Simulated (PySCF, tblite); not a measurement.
**C₅H₉GeP: geometry, infrared bands and NMR shifts**

What infrared bands and NMR shifts should C₅H₉GeP (`[GeH3][P]1C=CCC=C1`) show?

The runs use tblite 0.8.0 and PySCF 2.14.0, with density-fitted response routines of our own; the level of theory stands in each step. All values are computed, except where a source is named. Atoms count from 0, in the outputs and in this text.

### Step 1. The starting structure

16 atoms, charge 0, multiplicity 1; geometry from: force field or distance geometry start.

Bonds of the start (Å): Ge0–P1 2.25, P1–C2 1.86, C2–C3 1.34, C3–C4 1.49, C4–C5 1.47, C5–C6 1.34, C6–P1 1.87, Ge0–H7 1.56, Ge0–H8 1.54, Ge0–H9 1.56, C2–H10 1.08, C3–H11 1.11, C4–H12 1.14, C4–H13 1.12, C5–H14 1.10, C6–H15 1.09.

### Step 2. Relaxing the molecule with GFN2-xTB

The job: settings as JSON, then the geometry in Å.

```
{"job": {"kind": "relax", "xc": "GFN2-xTB", "basis": "xTB"}, "charge": 0, "multiplicity": 1}
Ge     2.944200    -0.081400    -0.420500
P      0.757300     0.463200    -0.493600
C     -0.326300    -0.924100    -1.085100
C     -1.605900    -0.814500    -0.714600
C     -2.149900     0.273400     0.137700
C     -1.295200     0.720200     1.248500
C      0.030900     0.870200     1.176200
H      3.401700    -0.404400    -1.878700
H      3.307300    -1.257200     0.511800
H      3.792500     1.148800     0.017200
H      0.051100    -1.725500    -1.701200
H     -2.290000    -1.619300    -1.039200
H     -2.309200     1.211500    -0.481300
H     -3.179400    -0.001000     0.488200
H     -1.783300     0.954000     2.207400
H      0.646600     1.195000     2.015900
```

The run is started by

```sh
OMP_NUM_THREADS=1 python probes_run.py task.json out
```

The driver reads the jobs from task.json and runs them one after another.

What it wrote:

```text
step      E/eV     max force
  0    -535.00230    1.954
  1    -535.17558    1.119
  2    -535.26388    0.829
  3    -535.35731    0.914
  4    -535.41728    0.908
  5    -535.45180    0.655
  6    -535.47661    0.468
  7    -535.49442    0.375
  8    -535.50938    0.432
  9    -535.52299    0.388
 10    -535.53474    0.378
 11    -535.54429    0.343
 12    -535.55072    0.182
 13    -535.55552    0.171
 14    -535.56009    0.160
 15    -535.56446    0.205
 16    -535.56918    0.179
 17    -535.57419    0.177
 18    -535.57912    0.156
 19    -535.58337    0.196
 20    -535.58662    0.144
 21    -535.58943    0.142
 22    -535.59274    0.143
 23    -535.59705    0.264
 24    -535.60263    0.358
 25    -535.60964    0.348
 26    -535.61746    0.214
 27    -535.62433    0.178
 28    -535.62877    0.125
 29    -535.63119    0.135
 30    -535.63302    0.107
 31    -535.63495    0.120
 32    -535.63675    0.113
 33    -535.63813    0.114
 34    -535.63913    0.097
 35    -535.64006    0.076
 36    -535.64113    0.090
 37    -535.64230    0.103
 38    -535.64344    0.117
 39    -535.64457    0.116
 40    -535.64575    0.097
 41    -535.64689    0.098
 42    -535.64785    0.089
 43    -535.64870    0.073
 44    -535.64962    0.079
 45    -535.65070    0.103
 46    -535.65185    0.099
 47    -535.65292    0.080
 48    -535.65402    0.082
 49    -535.65531    0.069
 50    -535.65685    0.100
 51    -535.65839    0.093
 52    -535.65990    0.103
 53    -535.66155    0.112
 54    -535.66338    0.108
 55    -535.66518    0.136
 56    -535.66693    0.105
 57    -535.66846    0.119
 58    -535.66984    0.081
 59    -535.67101    0.100
 60    -535.67230    0.109
 61    -535.67331    0.069
 62    -535.67387    0.057
 63    -535.67407    0.046
 64    -535.67433    0.032
 65    -535.67454    0.027
 66    -535.67478    0.039
 67    -535.67499    0.036
 68    -535.67522    0.030
 69    -535.67535    0.032
 70    -535.67548    0.030
 71    -535.67562    0.026
 72    -535.67574    0.023
 73    -535.67581    0.015
 74    -535.67584    0.009
```

Relaxation path: (not every step is listed)

```
step  energy from step 0 (eV)  largest force (eV/Å)
   0                   0.0000                1.9540
   1                  -0.1733                1.1192
   2                  -0.2616                0.8288
   3                  -0.3550                0.9140
   4                  -0.4150                0.9079
   5                  -0.4495                0.6547
   6                  -0.4743                0.4678
   7                  -0.4921                0.3754
   8                  -0.5071                0.4323
  14                  -0.5578                0.1604
  20                  -0.5843                0.1441
  26                  -0.6152                0.2142
  32                  -0.6345                0.1134
  38                  -0.6411                0.1169
  44                  -0.6473                0.0795
  50                  -0.6545                0.0998
  56                  -0.6646                0.1053
  62                  -0.6716                0.0574
  68                  -0.6729                0.0300
  69                  -0.6730                0.0322
  70                  -0.6732                0.0303
  71                  -0.6733                0.0260
  72                  -0.6734                0.0231
  73                  -0.6735                0.0149
  74                  -0.6735                0.0088
```

Close pairs (by a distance rule), those that changed most:

```
  bond  before (Å)  after (Å)  change (Å)
Ge0–P1       2.255      2.316      +0.061
Ge0–H7       1.562      1.503      -0.059
 P1–C6       1.866      1.811      -0.055
Ge0–H9       1.557      1.503      -0.054
 P1–C2       1.857      1.811      -0.046
Ge0–H8       1.544      1.506      -0.038
C4–H12       1.135      1.098      -0.037
C4–H13       1.122      1.092      -0.029
```

The end geometry stands in the next job.

### Step 3. Vibrational analysis with GFN2-xTB

The job: settings as JSON, then the geometry in Å.

```
{"job": {"kind": "ir", "xc": "GFN2-xTB", "basis": "xTB"}, "charge": 0, "multiplicity": 1}
Ge     2.669112    -0.195787    -0.285997
P      0.716279     0.918897    -0.841262
C     -0.262938    -0.543521    -1.266487
C     -1.458099    -0.781854    -0.745380
C     -2.120273     0.101355     0.270646
C     -1.134182     0.742003     1.202319
C      0.088175     1.110725     0.846404
H      3.346151    -0.763071    -1.502573
H      2.565390    -1.344768     0.681568
H      3.677844     0.739802     0.319984
H      0.164486    -1.199807    -2.014653
H     -2.015602    -1.662039    -1.039136
H     -2.679146     0.887868    -0.252909
H     -2.847351    -0.477670     0.844599
H     -1.473560     0.886169     2.220211
H      0.756115     1.590642     1.551255
```

What it wrote:

```text
mode    cm-1     km/mol
  1      52.4      0.33
  2      57.6      0.05
  3     107.8      0.28
  4     120.4      1.78
  5     298.4      6.33
  6     342.2      9.08
  7     353.2     12.88
  8     391.3      7.16
  9     409.2     28.76
 10     468.2     28.83
 11     499.0      1.68
 12     663.8     18.63
 13     702.9     13.20
 14     706.2      7.98
 15     753.5      0.72
 16     759.4    864.38
 17     799.6      2.81
 18     863.4    131.38
 19     866.7    111.62
 20     888.0      0.48
 21     890.8      0.18
 22     920.8      0.76
 23     977.4      6.89
 24    1040.4      1.20
 25    1155.3      1.55
 26    1172.3      0.58
 27    1172.8      2.50
 28    1286.9      1.83
 29    1313.5     15.61
 30    1325.8      1.39
 31    1454.9      4.07
 32    1648.5      4.29
 33    1682.9      4.01
 34    1894.7    158.23
 35    1991.5    489.35
 36    2008.3    474.13
 37    2889.7     32.24
 38    2975.4     36.40
 39    3021.4      6.72
 40    3022.3     14.58
 41    3043.3     74.55
 42    3044.4     43.55
```

The strongest bands and the atoms that carry them (share of the mass-weighted mode):

```
cm⁻¹  km/mol                      atoms
 759   864.4  H7 32 %, H9 32 %, H8 29 %
 863   131.4  H7 46 %, H9 40 %, H8 13 %
 867   111.6  H8 50 %, H9 27 %, H7 20 %
1895   158.2  H8 46 %, H7 27 %, H9 27 %
1992   489.4  H8 53 %, H7 24 %, H9 22 %
2008   474.1           H9 50 %, H7 48 %
3043    74.5                   H14 74 %
3044    43.5                   H11 74 %
```

### Step 4. Shielding tensors: PBE0/pcSseg-1

Same as in step 3 but for these lines:

```diff
@@ -1,2 +1,2 @@
-{"job": {"kind": "ir", "xc": "GFN2-xTB", "basis": "xTB"}, "charge": 0, "multiplicity": 1}
+{"job": {"kind": "nmr", "xc": "PBE0", "basis": "pcSseg-1"}, "charge": 0, "multiplicity": 1}
 Ge     2.669112    -0.195787    -0.285997
```

With the program's defaults for keys left out, this is: GIAO PBE0/pcSseg-1 NMR shielding, non-relativistic, gas phase.

What it wrote:

```text
coarse grid: 61976 points
cycle   1  E = -2613.3021170012  dE =  2.532e-01  |g| = 9.003e-01  |ddm| = 3.950e+00
cycle   2  E = -2613.2660898228  dE =  3.603e-02  |g| = 9.312e-01  |ddm| = 1.120e+00
cycle   3  E = -2613.3700317592  dE = -1.039e-01  |g| = 1.158e-01  |ddm| = 8.376e-01
cycle   4  E = -2613.3727559956  dE = -2.724e-03  |g| = 5.266e-02  |ddm| = 2.275e-01
cycle   5  E = -2613.3734674761  dE = -7.115e-04  |g| = 1.610e-02  |ddm| = 6.778e-02
cycle   6  E = -2613.3735349903  dE = -6.751e-05  |g| = 3.274e-03  |ddm| = 1.940e-02
cycle   7  E = -2613.3735372731  dE = -2.283e-06  |g| = 7.873e-04  |ddm| = 3.776e-03
final grid: 129352 points
cycle   8  E = -2613.3735222169  dE =  6.902e-09  |g| = 1.007e-03  |ddm| = 2.856e-03
cycle   9  E = -2613.3735219407  dE =  2.762e-07  |g| = 1.526e-03  |ddm| = 2.350e-03
cycle  10  E = -2613.3735224215  dE = -4.807e-07  |g| = 2.271e-04  |ddm| = 1.426e-03
cycle  11  E = -2613.3735224345  dE = -1.309e-08  |g| = 3.293e-05  |ddm| = 2.205e-04
cycle  12  E = -2613.3735224349  dE = -3.083e-10  |g| = 2.835e-06  |ddm| = 5.444e-05
converged SCF energy = -2613.3735224349

GIAO shielding tensors (ppm)
atom      isotropic    diamagn.    paramagn.     s11        s22        s33       span
  0 Ge    1585.563    2755.842   -1170.279   1462.651   1579.754   1714.283    251.633
  1 P      448.476     966.499    -518.023    312.093    509.321    524.015    211.921
  2 C       55.484     262.377    -206.893    -55.347     57.786    164.014    219.361
  3 C       52.768     254.031    -201.262    -60.575     52.051    166.830    227.405
  4 C      154.545     249.766     -95.222    135.684    163.688    164.262     28.578
  5 C       52.910     254.032    -201.123    -60.295     52.244    166.780    227.075
  6 C       55.390     262.384    -206.994    -55.732     57.687    164.214    219.946
  7 H       27.933      29.157      -1.224     21.374     22.618     39.807     18.434
  8 H       28.130      29.195      -1.065     21.553     23.533     39.304     17.752
  9 H       27.931      29.159      -1.228     21.376     22.596     39.822     18.446
 10 H       25.383      31.937      -6.553     22.887     24.487     28.776      5.889
 11 H       25.383      30.822      -5.440     22.207     25.075     28.865      6.658
 12 H       28.951      28.451       0.500     24.968     25.571     36.314     11.346
 13 H       28.477      29.685      -1.208     23.927     27.473     34.031     10.104
 14 H       25.385      30.825      -5.441     22.208     25.088     28.858      6.650
 15 H       25.380      31.934      -6.554     22.889     24.469     28.783      5.894
```

Wall time 34 s (1 thread of Arm Neoverse V2, shared host); peak memory 0.81 GiB.

Shifts follow as δ = σ(reference) − σ, with reference shieldings (ppm) from runs at the same level and on the same kind of geometry: ¹H TMS 31.72, ¹³C TMS 186.9, ³¹P H3PO4 318.4, ⁷³Ge GeMe4 1331. The references are single molecules in the gas phase, so shifts against H2O, NH3, PH3, H3PO4 or CFCl3 are not on the usual liquid scales and can be off by tens of ppm. Atoms listed in one row are averaged.

```
     atoms                                         environment  σ (ppm)  δ (ppm)
    C3, C5                                           alkene CH     52.8    134.1
    C2, C6                                           alkene CH     55.4    131.5
        C4                                     allylic sp3 CH2    154.5     32.4
  H10, H15                            hydrogen on an alkene CH    25.38     6.34
  H11, H14                            hydrogen on an alkene CH    25.38     6.33
H7, H8, H9                 hydrogen on a germanium bonded to P    28.00     3.72
  H12, H13                      hydrogen on an allylic sp3 CH2    28.71     3.00
       Ge0                          germanium bonded to P, 3 H     1586     -255
        P1  phosphorus bonded to 2 C, Ge, in a 6-membered ring    448.5   -130.1
```

The run also stored atomic charges by several schemes (e):

```
 atoms  Mulliken    IAO  Hirshfeld  ESP fit
   Ge0      0.09   0.29       0.23     0.16
    P1      0.29   0.31       0.08    -0.13
C2, C6     -0.36  -0.36      -0.11    -0.10
C3, C5     -0.13  -0.14      -0.04    -0.25
    C4     -0.17  -0.28      -0.07     0.21
```

Mayer bond orders: Ge0–P1 0.92, P1–C2 0.93, C2–C3 1.90, C3–C4 1.05, C4–C5 1.05, C5–C6 1.90, C6–P1 0.93.

Ring of atoms P1, C2, C3, C4, C5, C6: NICS(0) -1.3, NICS(1) -2.6, NICS(1)zz -1.5 ppm (means of both faces; NICS(1) differs between them: -4.0 and -1.1).

The fields below are evaluated on a grid from the run's orbitals.

Frontier orbitals at PBE0/pcSseg-1, with the share of their density that lies nearest to each atom:

```
orbital  energy (eV)                                   lies on
   HOMO        -6.31  P1 36 %; C3, C5 about 12 % each; Ge0 8 %
   LUMO        -0.27         4 C atoms about 15 % each; P1 7 %
```

ELF in a plane through or near 10 of the atoms.

Ten even steps from '0' (0.00) to '9' (1.00):
```
0000000000000000000000000000
0000000000000000000000000000
0000000000000000000000000000
0000000000069710001000000000
0000011000099960045200000000
0001899710099972388500000000
0005999940079856577300000000
0007999962126128225100000000
0004999423437757487320000000
0000351672654410360363000000
0000241562665410361462000000
0003999423437757487321000000
0006999962126218235100000000
0005999950079846677300000000
0000899820099972388500000000
0000012100099960045200000000
0000000000068710000000000000
0000000000000000000000000000
0000000000000000000000000000
0000000000000000000000000000
```
The map spans 12.3 Å across and 9.8 Å up, centred on the molecule. Atoms in the plane (x, y in Å): Ge0 (-2.7, 0.0), C2 (0.1, -1.4), C3 (1.3, -1.2), C4 (2.1, 0.0), C5 (1.3, 1.2), C6 (0.1, 1.4), H7 (-3.5, -1.2), H9 (-3.6, 1.2), H10 (-0.5, -2.3), H15 (-0.5, 2.3).

log10 of the density (e/Å³) in the same plane.

Ten even steps from ' ' (-4.0) to '@' (1.4):
```
                                                        
                                                        
                    ....::::::..........                
        ............::========--------::..              
      ..::::::::::::--++****++========--::..            
    ..::--======----==**####**********==--::..          
  ..::--++++**++======**############**++==::..          
  ..::==++####****++++**####%%%%%%##**++==--::..        
  ..::==++########********############**++==--::        
  ..::--++**##@@@@##**********++**##%%##**++==--..      
  ..::--++**##@@@@##**************##@@##**++==--..      
  ..::==++**######********############**++==--::        
  ..::==++####****++++**##%%%%%%%%##**++==--::..        
  ..::--++++**++++====**############**++==::..          
    ..::--========--==**####**********++--::..          
      ..::::--::::::--++****++========--::..            
        ............::========--------::..              
                    ..::::::::..........                
                                                        
                                                        
```
The map spans 12.3 Å across and 9.8 Å up, centred on the molecule. Atoms in the plane (x, y in Å): Ge0 (-2.7, 0.0), C2 (0.1, -1.4), C3 (1.3, -1.2), C4 (2.1, 0.0), C5 (1.3, 1.2), C6 (0.1, 1.4), H7 (-3.5, -1.2), H9 (-3.6, 1.2), H10 (-0.5, -2.3), H15 (-0.5, 2.3).

On the surface of density 0.002 e/bohr³ the electrostatic potential runs from -0.81 V near P1 to 0.87 V near H15.

### Step 5. Outcome

| quantity | value |
| --- | --- |
| strongest single infrared mode (GFN2-xTB) | 759 cm⁻¹, 864 km/mol |
| zero-point energy (GFN2-xTB) | 71.5 kcal/mol |
| ¹³C shifts against TMS (PBE0/pcSseg-1, means over atoms taken as alike) | 134.1, 131.5, 32.4 ppm |
| ¹H shifts against TMS (PBE0/pcSseg-1, means over atoms taken as alike) | 6.34, 6.33, 3.72, 3.00 ppm |
| ⁷³Ge shifts against GeMe4 (PBE0/pcSseg-1) | -255 ppm |
| ³¹P shifts against H3PO4 (PBE0/pcSseg-1) | -130.1 ppm |
| surface potential, least and greatest | -0.81 V and 0.87 V |

In words: The optimisation took 74 steps and gained 0.674 eV; among the close pairs (by a distance rule), Ge0–P1 changed most, from 2.255 to 2.316 Å. All 42 modes are real, so the xTB geometry is a minimum. The strongest single mode, at 759 cm⁻¹, has its largest shares on H7, H9 and H8 (the list is cut at 3 atoms). GFN2-xTB is a fitted tight-binding method: band positions and strengths are rough. Its intensities can rank the bands wrongly. At PBE0/pcSseg-1: Shielding is most anisotropic at Ge0 (span 252 ppm, paramagnetic term -1170 ppm). Spin-orbit coupling is left out, which matters for shieldings and couplings at and beside the heavy atoms.
